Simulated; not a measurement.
# GaH3 (triplet): trial inputs and their diagnosis at distance Ga1–H3 = 1.530 Å

2 inputs are run for GaH3 (triplet) as typed; the log has to tell whether the result can be used and what must change.

Method: the settings change from run to run; program: unnamed code, Gaussian basis.

21 further runs of the same task are left out: 16 that didn't finish, 5 set aside as unsound or not needed.

## 1. The system

The geometry derives from a PBE0/def2-TZVP stationary point (not a proven minimum). One bond is set to the value named and the two fragments are kept rigid. No spin-orbit coupling is included. The filled d shell of Ga may be among the frozen orbitals whatever the setting's name suggests; the logs give the count.

4 atoms, charge 0, spin multiplicity 3.

Atoms are counted from 1 here; the program's logs count them from 0.

Bond lengths: Ga1–H2 1.585 Å, Ga1–H3 1.530 Å, Ga1–H4 1.955 Å, H3–H4 0.834 Å. Angles: H2–Ga1–H3 100.5°, H2–Ga1–H4 100.5°, H3–Ga1–H4 23.9°, Ga1–H3–H4 108.0°, Ga1–H4–H3 48.1°.

## 2. Attempt 1

Contents of in.yaml:

```yaml
crystal:
  periodic: [false, false, false]
  atoms:
    - {symbol: Ga, position_ang: [0.001222, 0.026979, -0.039976]}
    - {symbol: H, position_ang: [0.001222, -1.478346, -0.535754]}
    - {symbol: H, position_ang: [0.318426, -0.166969, 1.444162]}
    - {symbol: H, position_ang: [-0.404196, -0.220905, 1.856900]}
basis:
  gaussian: {orbitals: 6-31G}
magnetization: {spin_polarized: false, initial_magnetization: 2}
correlation: {method: sc_nevpt2, electrons: outside_noble_gas}
```

On the command line:

```console
dft run in.yaml --threads 1 --pin off --events-out ev --progress --plain --max-ram 2393MiB
```

The program printed:

```text
Error: this correlation method needs an active space: name one as the reference
```

It took 0.03 s on 1 thread of Arm Neoverse V1, shared host.

What is wrong: The run was refused. This method needs an active space and has none. Fix: add an active_space block.

## 3. Attempt 2

Contents of in.yaml:

```yaml
crystal:
  periodic: [false, false, false]
  atoms:
    - {symbol: Ga, position_ang: [0.001222, 0.026979, -0.039976]}
    - {symbol: H, position_ang: [0.001222, -1.478346, -0.535754]}
    - {symbol: H, position_ang: [0.318426, -0.166969, 1.444162]}
    - {symbol: H, position_ang: [-0.404196, -0.220905, 1.856900]}
basis:
  gaussian: {orbitals: "6-31G*", fitting: {mean_field: def2-universal-jkfit}}
correlation: {method: sc_nevpt2, electrons: valence, active_space: {window: {electrons: 4, orbitals: 4}}}
accuracy: high
magnetization: {spin_polarized: true, initial_magnetization: 2}
```

The command is unchanged.

The program printed:

```text
Error: invalid value for `correlation.active_space`: it starts from restricted Hartree–Fock orbitals; set hamiltonian.xc: hf without magnetization.spin_polarized
```

It took 0.03 s on 1 thread of Arm Neoverse V1, shared host.

Diagnosis: The run was refused. An active space is asked on unrestricted orbitals. To mend it, drop spin_polarized: true.

## 4. How the runs ended

```
attempt               level    ended                                              cause    time
      1   'sc_nevpt2'/6-31G  refused     this method needs an active space and has none  0.03 s
      2  NEVPT2(4,4)/6-31G*  refused  an active space is asked on unrestricted orbitals  0.03 s
```

2 refused.
